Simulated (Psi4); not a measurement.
# SnH3F (SMILES [F][SnH3]) at DLPNO-MP2/def2-SVP (density fitting, core potential, density fitting for correlation, pno convergence loose)

Aim: the energy change on altering one bond length of SnH3F at DLPNO-MP2/def2-SVP (density fitting, core potential, density fitting for correlation, pno convergence loose), from 2 runs. 

The results are computed with Psi4 1.11.

3 further runs of the same task are left out: 3 set aside as unsound or not needed.

## 1. The system as given

The species is SnH3F (5 atoms), meant as a singlet with charge 0. As SMILES, `[F][SnH3]`. Geometry: relaxed at PBE0-D4/def2-TZVP.

Bond lengths: F1–Sn2 1.926 Å, Sn2–H3 1.701 Å, Sn2–H4 1.701 Å, Sn2–H5 1.701 Å. Angles: F1–Sn2–H3 104.7°, F1–Sn2–H4 104.7°, F1–Sn2–H5 104.7°, H3–Sn2–H4 113.8°, H3–Sn2–H5 113.8°, H4–Sn2–H5 113.8°.

## 2. A single-point energy at DLPNO-MP2/def2-SVP (density fitting, core potential, density fitting for correlation, pno convergence loose)

input.in reads:

```
memory 1600 MB

molecule {
  F     -1.285000     0.718300     1.005000
  Sn     0.100400    -0.065900    -0.079000
  H     -0.528400    -0.054800    -1.659100
  H      0.318900    -1.626500     0.560600
  H      1.444100     0.955200     0.131000
  symmetry c1
}

set basis def2-SVP
set num_frozen_docc 5
set pno_convergence loose
set scf_type df

result = energy('dlpno-mp2')
```

Launch:

```
$ psi4 input.in input.out -n 1
```

input.out:

```text
[...]
    !!!  WARNING: ECP capability is in beta. Please check occupations closely.  !!!
[...]
  Running in c1 symmetry.
[...]
  Nuclear repulsion =   80.464982137993800
[...]
  Multiplicity = 1
[...]
  Nalpha       = 17
  Nbeta        = 17
[...]
    Number of basis functions: 55
[...]
   @DF-RHF iter   1:  -314.39450172951996   -2.10300e+00   6.83270e-03 ADIIS/DIIS
[...]
    Orbital Energies [Eh]
    ---------------------
    Doubly Occupied:
       1A    -26.212226     2A     -5.895897     3A     -4.087554
       4A     -4.084564     5A     -4.084564     6A     -1.483788
       7A     -1.354244     8A     -1.354243     9A     -1.348389
      10A     -1.348389    11A     -1.338102    12A     -0.702177
      13A     -0.588599    14A     -0.588598    15A     -0.560195
      16A     -0.464735    17A     -0.464727
[...]
  @DF-RHF Final Energy:  -314.44419446384336
   => Energetics <=
    Nuclear Repulsion Energy =             80.4649821379938004
    One-Electron Energy =                -677.8963737461646133
    Two-Electron Energy =                 282.9871971443274106
    Total Energy =                       -314.4441944638433597
[...]
 Multipole Moments:
 ------------------------------------------------------------------------------------
     Multipole            Electronic (a.u.)      Nuclear  (a.u.)        Total (a.u.)
 ------------------------------------------------------------------------------------
 L = 1.  Multiply by 2.5417464519 to convert [e a0] to [Debye]
 Dipole X            :         11.2012763          -10.3086896            0.8925868
 Dipole Y            :         -6.3403276            5.8351159           -0.5052117
 Dipole Z            :         -8.7640458            8.0657507           -0.6982951
 Magnitude           :                                                    1.2407925
[...]
  @LMP2 iter   6:  -0.308377311897 -8.239e-10  1.696e-07
[...]
```

It took 2.4 s on 1 thread of Intel Xeon at 2.60GHz (Ice Lake), shared host; peak memory 0.21 GiB.

## 3. The distorted shape at the same level

calc.dat reads:

```
memory 1.6 GB

molecule molecule1 {
  0 1
  F     -2.68216766     1.16447191     1.85949807
  Sn    -0.06414108    -0.31745131    -0.18896505
  H     -1.25240087    -0.29647535    -3.17492130
  H      0.34876407    -3.26655790     1.01970378
  H      2.72895350     1.80506639     0.24755412
  units bohr
  symmetry c1
}

set globals {
  num_frozen_docc 5
  pno_convergence loose
  scf_type        df
}

energy_value, wavefunction = energy('dlpno-mp2/def2-SVP', return_wfn=True)
```

Launch:

```
$ psi4 calc.dat calc.out -n 1
```

calc.out:

```text
[...]
    !!!  WARNING: ECP capability is in beta. Please check occupations closely.  !!!
[...]
  Running in c1 symmetry.
[...]
  Nuclear repulsion =   79.752463724629322
[...]
  Multiplicity = 1
[...]
  Nalpha       = 17
  Nbeta        = 17
[...]
    Number of basis functions: 55
[...]
   @DF-RHF iter   1:  -314.38740634282755   -2.14079e+00   6.83512e-03 ADIIS/DIIS
[...]
    Orbital Energies [Eh]
    ---------------------
    Doubly Occupied:
       1A    -26.215801     2A     -5.901219     3A     -4.092862
       4A     -4.089888     5A     -4.089745     6A     -1.487209
       7A     -1.359308     8A     -1.357986     9A     -1.353526
      10A     -1.353179    11A     -1.342476    12A     -0.697289
      13A     -0.591747    14A     -0.590342    15A     -0.559622
      16A     -0.467906    17A     -0.448289
[...]
  @DF-RHF Final Energy:  -314.43744601601969
   => Energetics <=
    Nuclear Repulsion Energy =             79.7524637246293224
    One-Electron Energy =                -676.3830263722132941
    Two-Electron Energy =                 282.1931166315642372
    Total Energy =                       -314.4374460160196918
[...]
 Multipole Moments:
 ------------------------------------------------------------------------------------
     Multipole            Electronic (a.u.)      Nuclear  (a.u.)        Total (a.u.)
 ------------------------------------------------------------------------------------
 L = 1.  Multiply by 2.5417464519 to convert [e a0] to [Debye]
 Dipole X            :         10.9021576          -10.1161141            0.7860435
 Dipole Y            :         -6.5684999            5.9814562           -0.5870437
 Dipole Z            :         -8.8114132            8.0958479           -0.7155653
 Magnitude           :                                                    1.2142975
[...]
  @LMP2 iter   6:  -0.308467342293 -8.323e-10  1.698e-07
[...]
```

It took 2.4 s on 1 thread of Intel Xeon at 2.60GHz (Ice Lake), shared host; peak memory 0.21 GiB.

## 4. Results

At DLPNO-MP2/def2-SVP (density fitting, core potential, density fitting for correlation, pno convergence loose), 5 core orbitals frozen:

| quantity | value |
| --- | --- |
| first shape: total energy | -314.75264 Eh |
| first shape: HOMO energy (Hartree–Fock orbitals) | -12.65 eV |
| first shape: LUMO energy (Hartree–Fock orbitals) | 2.40 eV |
| first shape: HOMO–LUMO gap (Hartree–Fock orbitals) | 15.05 eV |
| first shape: correlation energy (5 core orbitals frozen) | -308.4 mEh |
| distorted shape: total energy | -314.74598 Eh |
| distorted shape: HOMO energy (Hartree–Fock orbitals) | -12.20 eV |
| distorted shape: LUMO energy (Hartree–Fock orbitals) | 2.36 eV |
| distorted shape: HOMO–LUMO gap (Hartree–Fock orbitals) | 14.56 eV |
| distorted shape: correlation energy (5 core orbitals frozen) | -308.5 mEh |
| energy change with the Sn2–H5 bond stretched from 1.701 to 1.871 Å | 0.181 eV |

What this shows: With the Sn2–H5 bond stretched from 1.701 to 1.871 Å the energy rises by 0.18 eV (17.5 kJ/mol). The first shape isn't relaxed at this level, so the change isn't measured from a minimum.
